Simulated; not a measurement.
# SiAs2: the cost of one run

Method: DFT PBE, scalar-relativistic, plane waves, PAW.

### Step 1. The system as given

Symmetry: P4/mmm, No. 123, tetragonal system. Conventional cell: a = 3.435 Å, b = 3.435 Å, c = 5.895 Å, α = 90.00°, β = 90.00°, γ = 90.00°. Si (site symmetry 4/mmm) is surrounded by 8 As at 2.72 Å. As (site symmetry 4mm) is surrounded by 1 As at 2.46 Å and 4 Si at 2.72 Å.

As a file:

```cif
data_structure
_symmetry_space_group_name_H-M 'P4/mmm'
_symmetry_Int_Tables_number 123
_cell_length_a 3.4352
_cell_length_b 3.4352
_cell_length_c 5.8953
_cell_angle_alpha 90.000
_cell_angle_beta 90.000
_cell_angle_gamma 90.000
_cell_volume 69.57
loop_
_atom_site_label
_atom_site_type_symbol
_atom_site_symmetry_multiplicity
_atom_site_Wyckoff_symbol
_atom_site_fract_x
_atom_site_fract_y
_atom_site_fract_z
_atom_site_occupancy
Si1 Si 1 a 0.00000 0.00000 0.00000 1
As1 As 2 h 0.50000 0.50000 0.20871 1
```

It is the end of an earlier relaxation with the same method, from a generated guess; it is a trial structure. At a tolerance of 0.05 Å it has space group P4/mmm (No. 123); it has 23.19 Å³/atom, an uncorrected energy of +0.39 eV/atom over the elements.

### Step 2. Static run: bands, density of states and charges

Contents of input.yaml:

```yaml
crystal:
  lattice:
    - [3.4352348779, 0.0, 0.0]
    - [0.0, 3.4351384525, 0.0]
    - [0.0, 0.0, 5.8952564618]
  atoms:
    - { symbol: Si, position: [0.0, 0.5, 0.0] }
    - { symbol: As, position: [0.5, 0.0, 0.2087082296] }
    - { symbol: As, position: [0.5, 0.0, 0.7912917704] }
basis:
  ecutwfc: 420
kpoints:
  mp_grid: { grid: [14, 14, 8] }
  band_path:
    path:
      - [[0.0, 0.0, 0.0], [0.0, 0.49999298, 0.0], [0.50000702, 0.49999298, 0.0], [0.0, 0.0, 0.0], [0.0, 0.0, 0.5], [0.0, 0.49999298, 0.5], [0.50000702, 0.49999298, 0.5], [0.0, 0.0, 0.5]]
      - [[0.0, 0.49999298, 0.0], [0.0, 0.49999298, 0.5]]
      - [[0.50000702, 0.49999298, 0.0], [0.50000702, 0.49999298, 0.5]]
    npoints: 14
hamiltonian:
  xc: pbe
scf:
  occupations: { method: gaussian, width: 0.1 }
  n_extra_bands: 7
output:
  forces: true
  stress: true
  eigenvalues: true
  populations: true
  dos: { projected: true, de: 0.02, nscf_kmesh: { grid: [17, 17, 10] } }
  bader: true
  write_density: true
  write_potential: true
  elf: true
  volumetric_format: npy
```

Started as:

```
> dft run input.yaml --threads 1 --pin off --max-ram 2560MiB --backend cpu --events-out ev --progress --plain --runs-dir out
```

What time and memory should one allow on 1 thread of Intel Xeon at 2.70GHz, shared host?

About 64 s, with a peak of 0.81 GiB.
